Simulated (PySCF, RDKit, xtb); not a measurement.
# C2OSi: from the formula to a structure, part 2 of 2

Only the formula C2OSi is given. Aim: find the structure of lowest free energy at 298.15 K, then its properties.

xtb, the unnamed code and PySCF; isolated molecules.

## Step 12: The ranking

Energies in kcal/mol from c732; G adds the thermal terms to the CCSD(T)/def2-SVP + MP2/def2-TZVPP - MP2/def2-SVP energy. The columns left of the relaxed level are at the tight-binding geometries.

```csv
label,SMILES,spin,r2SCAN-D4/def2-SVP,PBE0-D3(BJ)/def2-SVP,HF/def2-SVP,MP2/def2-SVP,CCSD(T)/def2-SVP + MP2/def2-TZVPP - MP2/def2-SVP,G,share at equilibrium,T1
c732,O=C=C=[Si],singlet,0.0,0.0,0.0,0.0,0.0,0.0,100.0 %,0.025
c596a,[C]=C=[Si]=O,singlet,68.5,70.5,64.6,64.2,53.3,53.0,< 0.1 %,0.030
c732t,O=C=C=[Si],triplet,57.9,56.8,37.4,68.9,63.8,62.2,< 0.1 %,0.025
```

Lowest found: c732, `O=C=C=[Si]`, a singlet. Bond lengths: C1–C2 1.300 Å, C1–O3 1.162 Å, C2–Si4 1.675 Å. Angles: C1–C2–Si4 179.9°, C2–C1–O3 180.0°.

```xyz
4

C     0.0900    0.4242   -0.4870
C    -0.4510    0.4283    0.6950
O     0.5734    0.4205   -1.5433
Si   -1.1454    0.4334    2.2193
```

## Step 13: Density, orbitals and dipole (PBE0/def2-TZVPD)

job.py

```python
import pyscf.grad
from pyscf import gto, dft

molecule = gto.M(
    atom='''
C      0.090005     0.424194    -0.487032
C     -0.450952     0.428264     0.694990
O      0.573355     0.420538    -1.543326
Si    -1.145412     0.433360     2.219310
''',
    basis='def2-tzvpd',
    verbose=3,
    max_memory=3720,
    charge=0,
    spin=0,
)

myscf = dft.RKS(molecule, xc='pbe0')
myscf = myscf.density_fit(auxbasis='def2-universal-jkfit')
myscf.grids.level = 3
myscf.max_cycle = 100
myscf.conv_tol = 1e-09
myscf.kernel()
if not myscf.converged:
    myscf = myscf.newton().run(myscf.mo_coeff, myscf.mo_occ)

etot = myscf.e_tot
print('E = %.10f Eh' % etot)
grad = myscf.Gradients().kernel()
dip = myscf.dip_moment()
pop, q = myscf.mulliken_pop()
```

Launch:

```bash
$ OMP_NUM_THREADS=2 python job.py
```

Output:

```text
converged SCF energy = -440.628781723865
E = -440.6287817239 Eh
--------------- DFRKS gradients ---------------
         x                y                z
0 C     0.0016933214    -0.0000102119    -0.0036642765
1 C    -0.0013082117     0.0000087152     0.0027314972
2 O     0.0033653813    -0.0000228966    -0.0073421983
3 Si    -0.0037783865     0.0000278265     0.0083174276
----------------------------------------------
Dipole moment(X, Y, Z, Debye): -0.91014,  0.00673,  1.99641
 ** Mulliken pop  **
pop of  0 C 1s            0.85682
pop of  0 C 2s            1.11268
pop of  0 C 3s            0.59620
pop of  0 C 4s            0.42301
pop of  0 C 5s           -0.03405
pop of  0 C 6s            0.00326
pop of  0 C 2px           0.37624
pop of  0 C 2py           0.33657
pop of  0 C 2pz           0.52602
pop of  0 C 3px           0.37901
pop of  0 C 3py           0.37721
pop of  0 C 3pz           0.38581
pop of  0 C 4px          -0.05944
pop of  0 C 4py          -0.01543
pop of  0 C 4pz          -0.22541
pop of  0 C 3dxy          0.00253
pop of  0 C 3dyz          0.01210
pop of  0 C 3dz^2         0.01387
pop of  0 C 3dxz          0.01220
pop of  0 C 3dx2-y2       0.00241
pop of  0 C 4dxy          0.01110
pop of  0 C 4dyz          0.05302
pop of  0 C 4dz^2         0.02664
pop of  0 C 4dxz          0.02669
pop of  0 C 4dx2-y2       0.00914
pop of  0 C 5dxy          0.00206
pop of  0 C 5dyz          0.00987
pop of  0 C 5dz^2        -0.00238
pop of  0 C 5dxz         -0.00084
pop of  0 C 5dx2-y2       0.00139
pop of  0 C 4f-3          0.00023
pop of  0 C 4f-2          0.00288
pop of  0 C 4f-1          0.00495
pop of  0 C 4f+0          0.00665
pop of  0 C 4f+1          0.00444
pop of  0 C 4f+2          0.00244
pop of  0 C 4f+3          0.00021
pop of  1 C 1s            0.85530
pop of  1 C 2s            1.11541
pop of  1 C 3s            0.53240
pop of  1 C 4s            0.56127
pop of  1 C 5s            0.48494
pop of  1 C 6s           -0.03592
pop of  1 C 2px           0.41160
pop of  1 C 2py           0.39552
pop of  1 C 2pz           0.47264
pop of  1 C 3px           0.44527
pop of  1 C 3py           0.48040
pop of  1 C 3pz           0.31226
pop of  1 C 4px           0.20565
pop of  1 C 4py           0.28395
pop of  1 C 4pz          -0.09198
pop of  1 C 3dxy          0.00016
pop of  1 C 3dyz          0.00074
pop of  1 C 3dz^2         0.00337
pop of  1 C 3dxz          0.00272
pop of  1 C 3dx2-y2       0.00025
pop of  1 C 4dxy          0.00062
pop of  1 C 4dyz          0.00299
pop of  1 C 4dz^2         0.00835
pop of  1 C 4dxz          0.00689
pop of  1 C 4dx2-y2       0.00080
pop of  1 C 5dxy          0.00180
pop of  1 C 5dyz          0.00856
pop of  1 C 5dz^2         0.01295
pop of  1 C 5dxz          0.01091
pop of  1 C 5dx2-y2       0.00182
pop of  1 C 4f-3          0.00008
pop of  1 C 4f-2          0.00104
pop of  1 C 4f-1          0.00179
pop of  1 C 4f+0          0.00240
pop of  1 C 4f+1          0.00160
pop of  1 C 4f+2          0.00088
pop of  1 C 4f+3          0.00007
pop of  2 O 1s            0.79342
pop of  2 O 2s            1.17661
pop of  2 O 3s            0.61201
pop of  2 O 4s            0.91987
pop of  2 O 5s            0.37573
pop of  2 O 6s            0.03697
pop of  2 O 2px           0.62132
pop of  2 O 2py           0.62056
pop of  2 O 2pz           0.62415
pop of  2 O 3px           0.60263
pop of  2 O 3py           0.61811
pop of  2 O 3pz           0.54414
pop of  2 O 4px           0.24079
pop of  2 O 4py           0.26687
pop of  2 O 4pz           0.14232
pop of  2 O 5px           0.00517
pop of  2 O 5py           0.00587
pop of  2 O 5pz           0.00251
pop of  2 O 3dxy          0.00020
pop of  2 O 3dyz          0.00097
pop of  2 O 3dz^2         0.00185
pop of  2 O 3dxz          0.00156
pop of  2 O 3dx2-y2       0.00022
pop of  2 O 4dxy          0.00173
pop of  2 O 4dyz          0.00828
pop of  2 O 4dz^2         0.00764
pop of  2 O 4dxz          0.00690
pop of  2 O 4dx2-y2       0.00157
pop of  2 O 5dxy          0.00149
pop of  2 O 5dyz          0.00711
pop of  2 O 5dz^2         0.00616
pop of  2 O 5dxz          0.00561
pop of  2 O 5dx2-y2       0.00133
pop of  2 O 4f-3          0.00002
pop of  2 O 4f-2          0.00023
pop of  2 O 4f-1          0.00040
pop of  2 O 4f+0          0.00052
pop of  2 O 4f+1          0.00032
pop of  2 O 4f+2          0.00019
pop of  2 O 4f+3          0.00002
pop of  3 Si 1s           2.00488
pop of  3 Si 2s           0.57944
pop of  3 Si 3s           1.38524
pop of  3 Si 4s           1.11940
pop of  3 Si 5s           0.80294
pop of  3 Si 6s           0.03786
pop of  3 Si 2px          1.36693
pop of  3 Si 2py          1.36263
pop of  3 Si 2pz          1.38333
pop of  3 Si 3px          0.56809
pop of  3 Si 3py          0.57097
pop of  3 Si 3pz          0.55709
pop of  3 Si 4px          0.14490
pop of  3 Si 4py          0.12595
pop of  3 Si 4pz          0.21718
pop of  3 Si 5px          0.30492
pop of  3 Si 5py          0.23830
pop of  3 Si 5pz          0.55884
pop of  3 Si 6px          0.14769
pop of  3 Si 6py          0.13647
pop of  3 Si 6pz          0.19023
pop of  3 Si 3dxy         0.00285
pop of  3 Si 3dyz         0.01371
pop of  3 Si 3dz^2        0.02926
pop of  3 Si 3dxz         0.02433
pop of  3 Si 3dx2-y2      0.00325
pop of  3 Si 4dxy         0.00527
pop of  3 Si 4dyz         0.02539
pop of  3 Si 4dz^2        0.02945
pop of  3 Si 4dxz         0.02586
pop of  3 Si 4dx2-y2      0.00502
pop of  3 Si 5dxy         0.00111
pop of  3 Si 5dyz         0.00538
pop of  3 Si 5dz^2        0.00260
pop of  3 Si 5dxz         0.00264
pop of  3 Si 5dx2-y2      0.00091
pop of  3 Si 4f-3         0.00015
pop of  3 Si 4f-2         0.00191
pop of  3 Si 4f-1         0.00330
pop of  3 Si 4f+0         0.00502
pop of  3 Si 4f+1         0.00437
pop of  3 Si 4f+2         0.00182
pop of  3 Si 4f+3         0.00014
 ** Mulliken atomic charges  **
charge of    0C =      0.75992
charge of    1C =     -0.49949
charge of    2O =     -0.26342
charge of    3Si =      0.00299
```

It took 10 s on 2 threads of Arm Neoverse V1, shared host; peak memory 1.2 GiB.

## Step 14: Electronic excitations (TD-CAM-B3LYP/def2-SVPD)

An in-house driver calls PySCF's response routines at TD-CAM-B3LYP/def2-SVPD; it has no typed input.

Output:

```text
coarse grid: 4888 points
cycle   1  E = -440.4087808738  dE =  6.132e-01  |g| = 6.955e-01  |ddm| = 5.026e+00
cycle   2  E = -440.1891821709  dE =  2.196e-01  |g| = 1.239e+00  |ddm| = 1.971e+00
cycle   3  E = -440.5118722189  dE = -3.227e-01  |g| = 1.832e-01  |ddm| = 1.245e+00
cycle   4  E = -440.5200129662  dE = -8.141e-03  |g| = 5.532e-02  |ddm| = 3.398e-01
cycle   5  E = -440.5207850838  dE = -7.721e-04  |g| = 7.059e-03  |ddm| = 9.565e-02
cycle   6  E = -440.5207928123  dE = -7.728e-06  |g| = 6.356e-03  |ddm| = 2.019e-02
cycle   7  E = -440.5208046392  dE = -1.183e-05  |g| = 5.244e-04  |ddm| = 9.641e-03
cycle   8  E = -440.5208047788  dE = -1.395e-07  |g| = 2.205e-04  |ddm| = 2.724e-03
final grid: 45552 points
cycle   9  E = -440.5928119595  dE = -7.297e-06  |g| = 2.150e-03  |ddm| = 8.569e-02
cycle  10  E = -440.5928101324  dE =  1.827e-06  |g| = 3.772e-03  |ddm| = 6.657e-03
cycle  11  E = -440.5928129202  dE = -2.788e-06  |g| = 1.706e-04  |ddm| = 3.062e-03
cycle  12  E = -440.5928129223  dE = -2.114e-09  |g| = 1.680e-04  |ddm| = 4.843e-04
cycle  13  E = -440.5928129310  dE = -8.715e-09  |g| = 1.301e-05  |ddm| = 2.955e-04
cycle  14  E = -440.5928129311  dE = -5.411e-11  |g| = 5.180e-06  |ddm| = 6.751e-05
converged SCF energy = -440.5928129311

Static polarisability (au): isotropic 60.014, principal 39.980 39.980 100.082

Singlet excitations
state   eV       nm        f      main configurations
  1   3.2161    385.5   0.00000   H->L 0.49, H-1->L+1 0.49
  2   3.4145    363.1   0.00000   H-1->L+1 0.49, H->L 0.49
  3   3.4145    363.1   0.00000   H->L+1 0.49, H-1->L 0.49
  4   5.1074    242.8   0.06355   H-2->L 0.97
  5   5.1074    242.8   0.06355   H-2->L+1 0.97
  6   6.0228    205.9   0.84682   H-1->L 0.47, H->L+1 0.47
  7   6.9743    177.8   0.06638   H-1->L+2 0.91
  8   6.9743    177.8   0.06638   H->L+2 0.91

Triplet excitations (Tamm-Dancoff, eV): 2.7373 2.9547 2.9547
```

It took 3.6 s on 2 threads of Arm Neoverse V1, shared host; peak memory 0.3 GiB.

The roots found:

```csv
excited state,energy (eV),strength
1,3.216,0.0000
2,3.414,0.0000
3,3.414,0.0000
4,5.107,0.0635
5,5.107,0.0635
6,6.023,0.8468
7,6.974,0.0664
8,6.974,0.0664
```

## Step 15: NMR shieldings (GIAO PBE0/pcSseg-1)

An in-house driver calls PySCF's response routines at GIAO PBE0/pcSseg-1; it has no typed input.

Output:

```text
coarse grid: 4888 points
cycle   1  E = -440.3864919348  dE =  6.450e-01  |g| = 7.071e-01  |ddm| = 2.298e+00
cycle   2  E = -439.6143903857  dE =  7.721e-01  |g| = 1.793e+00  |ddm| = 1.921e+00
cycle   3  E = -440.4528562476  dE = -8.385e-01  |g| = 3.875e-01  |ddm| = 1.588e+00
cycle   4  E = -440.5003395484  dE = -4.748e-02  |g| = 9.181e-02  |ddm| = 4.042e-01
cycle   5  E = -440.5021356746  dE = -1.796e-03  |g| = 2.980e-02  |ddm| = 9.198e-02
cycle   6  E = -440.5023931154  dE = -2.574e-04  |g| = 2.096e-02  |ddm| = 4.606e-02
cycle   7  E = -440.5024912807  dE = -9.817e-05  |g| = 8.081e-04  |ddm| = 1.463e-02
cycle   8  E = -440.5024914992  dE = -2.185e-07  |g| = 2.162e-04  |ddm| = 1.450e-03
final grid: 45552 points
cycle   9  E = -440.5370937667  dE =  9.646e-06  |g| = 1.081e-02  |ddm| = 1.507e-02
cycle  10  E = -440.5369970443  dE =  9.672e-05  |g| = 2.479e-02  |ddm| = 2.192e-02
cycle  11  E = -440.5371147544  dE = -1.177e-04  |g| = 1.280e-03  |ddm| = 1.628e-02
cycle  12  E = -440.5371152522  dE = -4.978e-07  |g| = 4.114e-04  |ddm| = 1.467e-03
cycle  13  E = -440.5371153006  dE = -4.846e-08  |g| = 1.245e-04  |ddm| = 5.030e-04
cycle  14  E = -440.5371153050  dE = -4.400e-09  |g| = 1.543e-05  |ddm| = 1.202e-04
cycle  15  E = -440.5371153051  dE = -5.468e-11  |g| = 3.414e-06  |ddm| = 1.590e-05
converged SCF energy = -440.5371153051

GIAO shielding tensors (ppm)
atom      isotropic    diamagn.    paramagn.     s11        s22        s33       span
  0 C       69.296     262.356    -193.060    -39.347    -39.347    286.581    325.928
  1 C       97.013     257.547    -160.534      0.665      0.666    289.707    289.042
  2 O      148.832     400.984    -252.152     15.844     15.846    414.806    398.962
  3 Si     180.170     879.587    -699.417   -168.949   -168.945    878.404   1047.353
```

Run time: 2.6 s. Hardware: 2 threads of Arm Neoverse V1, shared host; peak memory 0.26 GiB.

Isotropic shieldings, averaged over atoms that the bond graph makes equivalent (absolute, not shifts):

```csv
atoms,shielding (ppm)
C1,69.3
C2,97.0
O3,148.8
Si4,180.2
```

## Step 16: The cation at the same geometry (PBE0/def2-TZVPD)

input.xyz

```xyz
4
C2OSi
C      0.090005     0.424194    -0.487032
C     -0.450952     0.428264     0.694990
O      0.573355     0.420538    -1.543326
Si    -1.145412     0.433360     2.219310
```

job.py

```python
from pyscf import gto, dft

molecule = gto.M(
    atom='input.xyz',
    spin=1,
    max_memory=3720,
    charge=1,
    verbose=3,
    basis='def2-tzvpd',
)

mf = dft.UKS(molecule, xc='pbe0')
mf = mf.density_fit(auxbasis='def2-universal-jkfit')
mf.max_cycle = 100
mf.conv_tol = 1e-09
mf.grids.level = 3
mf.kernel()
if not mf.converged:
    mf = mf.newton().run(mf.mo_coeff, mf.mo_occ)
for _ in range(3):
    mo, _, stable, _ = mf.stability(return_status=True)
    if stable:
        break
    mf.kernel(mf.make_rdm1(mo, mf.mo_occ))

e_tot = mf.e_tot
print('E(%s) = %.9f' % ('PBE0', e_tot))
```

Launch:

```bash
$ OMP_NUM_THREADS=2 python job.py
```

Output:

```text
WARN: HOMO -0.296074096088964 >= LUMO -0.296074096088965

converged SCF energy = -440.227247123875  <S^2> = 0.83642123  2S+1 = 2.0846306
<class 'pyscf.df.df_jk.DFUKS'> wavefunction has an internal instability
converged SCF energy = -440.269915668606  <S^2> = 0.76209034  2S+1 = 2.012054
<class 'pyscf.df.df_jk.DFUKS'> wavefunction is stable in the internal stability analysis
E(PBE0) = -440.269915669
```

Wall time 3.1 min (2 threads of Arm Neoverse V1, shared host); peak memory 0.6 GiB.

## Step 17: The anion at the same geometry (PBE0/def2-TZVPD)

calc.py

```python
from pyscf import gto, dft

mol = gto.M(
    atom='C 0.090005 0.424194 -0.487032; C -0.450952 0.428264 0.694990; O 0.573355 0.420538 -1.543326; Si -1.145412 0.433360 2.219310',
    verbose=3,
    spin=1,
    max_memory=3720,
    charge=-1,
    basis='def2-tzvpd',
)

mf = dft.UKS(mol, xc='pbe0')
mf = mf.density_fit(auxbasis='def2-universal-jkfit')
mf.max_cycle = 100
mf.grids.level = 3
mf.conv_tol = 1e-09
mf.kernel()
if not mf.converged:
    mf = mf.newton().run(mf.mo_coeff, mf.mo_occ)
for _ in range(3):
    mo, _, stable, _ = mf.stability(return_status=True)
    if stable:
        break
    mf.kernel(mf.make_rdm1(mo, mf.mo_occ))

energy = mf.e_tot
print('Final energy', energy)
```

Launch:

```bash
$ OMP_NUM_THREADS=2 python calc.py
```

Output:

```text
WARN: HOMO -0.116518233392194 >= LUMO -0.116518233392195

converged SCF energy = -440.659443051549  <S^2> = 0.76316286  2S+1 = 2.0131198
<class 'pyscf.df.df_jk.DFUKS'> wavefunction is stable in the internal stability analysis
Final energy -440.6594430515495
```

It took 99 s on 2 threads of Arm Neoverse V1, shared host; peak memory 0.59 GiB.

## Step 18: The triplet at the same geometry (PBE0/def2-TZVPD)

calc.py

```python
from pyscf import gto, dft

mol = gto.M(
    atom=[
    ('C', (0.090005, 0.424194, -0.487032)),
    ('C', (-0.450952, 0.428264, 0.694990)),
    ('O', (0.573355, 0.420538, -1.543326)),
    ('Si', (-1.145412, 0.433360, 2.219310)),
],
    verbose=3,
    max_memory=3720,
    spin=2,
    basis='def2-tzvpd',
)

ks = dft.UKS(mol, xc='pbe0')
ks = ks.density_fit(auxbasis='def2-universal-jkfit')
ks.max_cycle = 100
ks.conv_tol = 1e-09
ks.grids.level = 3
ks.kernel()
if not ks.converged:
    ks = ks.newton().run(ks.mo_coeff, ks.mo_occ)
for _ in range(3):
    mo, _, stable, _ = ks.stability(return_status=True)
    if stable:
        break
    ks.kernel(ks.make_rdm1(mo, ks.mo_occ))

etot = ks.e_tot
print(f'total energy: {etot:.8f} hartree')
```

Launch:

```bash
$ OMP_NUM_THREADS=2 python calc.py
```

Output:

```text
WARN: HOMO -0.116518233392194 >= LUMO -0.296074096088965

WARN: HOMO -0.110224730377065 >= LUMO -0.205757185723129

WARN: HOMO -0.181203756900068 >= LUMO -0.232752668428026

WARN: HOMO -0.195255858320884 >= LUMO -0.259154663935496

WARN: HOMO -0.195242049181338 >= LUMO -0.235693931477924

WARN: HOMO -0.194814743368219 >= LUMO -0.226689961965761

WARN: HOMO -0.193927601009534 >= LUMO -0.224718354746031

WARN: HOMO -0.194218760921352 >= LUMO -0.223463629919927

WARN: HOMO -0.194428598104338 >= LUMO -0.223294383768327

WARN: HOMO -0.194359130460064 >= LUMO -0.222797904933252

WARN: HOMO -0.194353965297118 >= LUMO -0.22271984681668

WARN: HOMO -0.194342330359625 >= LUMO -0.222677957989745

WARN: HOMO -0.19435136417745 >= LUMO -0.222700623757341

WARN: HOMO -0.194367188360012 >= LUMO -0.222695727953941

WARN: HOMO -0.194351849876156 >= LUMO -0.222603429621103

WARN: HOMO -0.194350532999465 >= LUMO -0.222626160791997

WARN: HOMO -0.194350438850272 >= LUMO -0.222616285318942

WARN: HOMO -0.194349757438985 >= LUMO -0.222623195262166

WARN: HOMO -0.194354830621307 >= LUMO -0.222619394005804

WARN: HOMO -0.194342581249067 >= LUMO -0.222602538221778

WARN: HOMO -0.194362035603042 >= LUMO -0.222640613737781

WARN: HOMO -0.194365082963991 >= LUMO -0.222660032559773

WARN: HOMO -0.194354669767769 >= LUMO -0.222666174100858

WARN: HOMO -0.194354395668476 >= LUMO -0.222666629802369

WARN: HOMO -0.194355058958948 >= LUMO -0.222667601719735

WARN: HOMO -0.194355234442384 >= LUMO -0.222669207992681

WARN: HOMO -0.194355747119268 >= LUMO -0.222666962644681

WARN: HOMO -0.194356245727924 >= LUMO -0.222662753449896

WARN: HOMO -0.194356379262395 >= LUMO -0.222663411104598

WARN: HOMO -0.194357007918114 >= LUMO -0.222663007137434

WARN: HOMO -0.19435641675792 >= LUMO -0.222660244632117

WARN: HOMO -0.194356585388029 >= LUMO -0.222659866487547

WARN: HOMO -0.194356335198677 >= LUMO -0.22265858578352

WARN: HOMO -0.194355940482239 >= LUMO -0.222658667728169

WARN: HOMO -0.194356619630682 >= LUMO -0.222659886237636

WARN: HOMO -0.194355886301523 >= LUMO -0.222658424511863

WARN: HOMO -0.194356235168542 >= LUMO -0.222659882378274

converged SCF energy = -440.500812575314  <S^2> = 2.0518704  2S+1 = 3.0343832
<class 'pyscf.df.df_jk.DFUKS'> wavefunction has an internal instability

WARN: HOMO -0.169137438510568 >= LUMO -0.209664145850319

WARN: HOMO -0.109302360713731 >= LUMO -0.205814402431179

WARN: HOMO -0.179009828234882 >= LUMO -0.220586440522454

WARN: HOMO -0.188233461294224 >= LUMO -0.225126146407625

WARN: HOMO -0.185607032154444 >= LUMO -0.212894224115885

WARN: HOMO -0.18253876035147 >= LUMO -0.207205498741132

WARN: HOMO -0.181601052847427 >= LUMO -0.20179549101308

WARN: HOMO -0.181441761121313 >= LUMO -0.198122386664188

WARN: HOMO -0.180947635180345 >= LUMO -0.196799281221743

WARN: HOMO -0.180702387937508 >= LUMO -0.197153609626675

WARN: HOMO -0.180856753017501 >= LUMO -0.197740730097046

WARN: HOMO -0.180863561372512 >= LUMO -0.197248018295795

WARN: HOMO -0.180855270007307 >= LUMO -0.197430140233109

WARN: HOMO -0.18085190267626 >= LUMO -0.197339876669574

WARN: HOMO -0.180854283413133 >= LUMO -0.197365092666786

WARN: HOMO -0.18085365707271 >= LUMO -0.197357162991096

WARN: HOMO -0.18085316557147 >= LUMO -0.197357031384229

WARN: HOMO -0.180853588676541 >= LUMO -0.197357384370001

converged SCF energy = -440.52869253569  <S^2> = 2.0143377  2S+1 = 3.0095433
<class 'pyscf.df.df_jk.DFUKS'> wavefunction is stable in the internal stability analysis
total energy: -440.52869254 hartree
```

Wall time 3.5 min (2 threads of Arm Neoverse V1, shared host); peak memory 0.6 GiB.

## Step 19: Stability of the closed-shell solution (PBE0/def2-SVP)

start.xyz

```xyz
4

C      0.090005     0.424194    -0.487032
C     -0.450952     0.428264     0.694990
O      0.573355     0.420538    -1.543326
Si    -1.145412     0.433360     2.219310
```

input.py

```python
from pyscf import gto, dft

system = gto.M(
    atom='start.xyz',
    charge=0,
    verbose=3,
    max_memory=3720,
    basis='def2-svp',
    spin=0,
)

myscf = dft.RKS(system)
myscf.xc = 'pbe0'
myscf = myscf.density_fit(auxbasis='def2-universal-jkfit')
myscf.grids.level = 3
myscf.max_cycle = 100
myscf.kernel()
if not myscf.converged:
    myscf = myscf.newton().run(myscf.mo_coeff, myscf.mo_occ)

energy = myscf.e_tot
print('E(%s) = %.9f' % ('PBE0', energy))
mo_i, mo_e, stable_i, stable_e = myscf.stability(internal=True, external=True, return_status=True)
print('stable: internal', stable_i, 'external', stable_e)
```

Launch:

```bash
$ OMP_NUM_THREADS=2 python input.py
```

Output:

```text
converged SCF energy = -440.356599009927
E(PBE0) = -440.356599010
<class 'pyscf.df.df_jk.DFRKS'> wavefunction is stable in the internal stability analysis
<class 'pyscf.df.df_jk.DFRKS'> wavefunction is stable in the real -> complex stability analysis
<class 'pyscf.df.df_jk.DFRKS'> wavefunction is stable in the RHF/RKS -> UHF/UKS stability analysis
stable: internal True external True
```

Run time: 14 s. Hardware: 2 threads of Arm Neoverse V1, shared host; peak memory 0.34 GiB.

## Step 20: Outcome

What follows sums up all 2 parts.

| quantity | value |
| --- | --- |
| lowest structure found | O=C=C=[Si], singlet |
| next finalist | [C]=C=[Si]=O, singlet, 53.0 kcal/mol higher in G |
| share at equilibrium, among the finalists | 100.0 % |
| funnel | 18 starts, 11 minima at GFN2-xTB from these starts (14 with those found later), 7 screening runs, 3 relaxed, 3 ranked |
| lowest excitation (TD-CAM-B3LYP/def2-SVPD) | 3.22 eV (f = 0.000) |
| lowest triplet excitation, same level, Tamm-Dancoff | 2.74 eV |

In words: `O=C=C=[Si]` comes out lowest. Among the finalists first place is clear (53.0 kcal/mol); structures outside the list aren't covered. r2SCAN-D4/def2-SVP, PBE0-D3(BJ)/def2-SVP, HF/def2-SVP and MP2/def2-SVP already put its bonding pattern lowest among the structures in one piece. A large T1 diagnostic among the finalists warns that one reference determinant may not suffice. It concerns: the winner; the finalist [C]=C=[Si]=O (singlet). The search is not exhaustive (a finite list of starts, one conformer a finalist), so a lower isomer can't be ruled out.
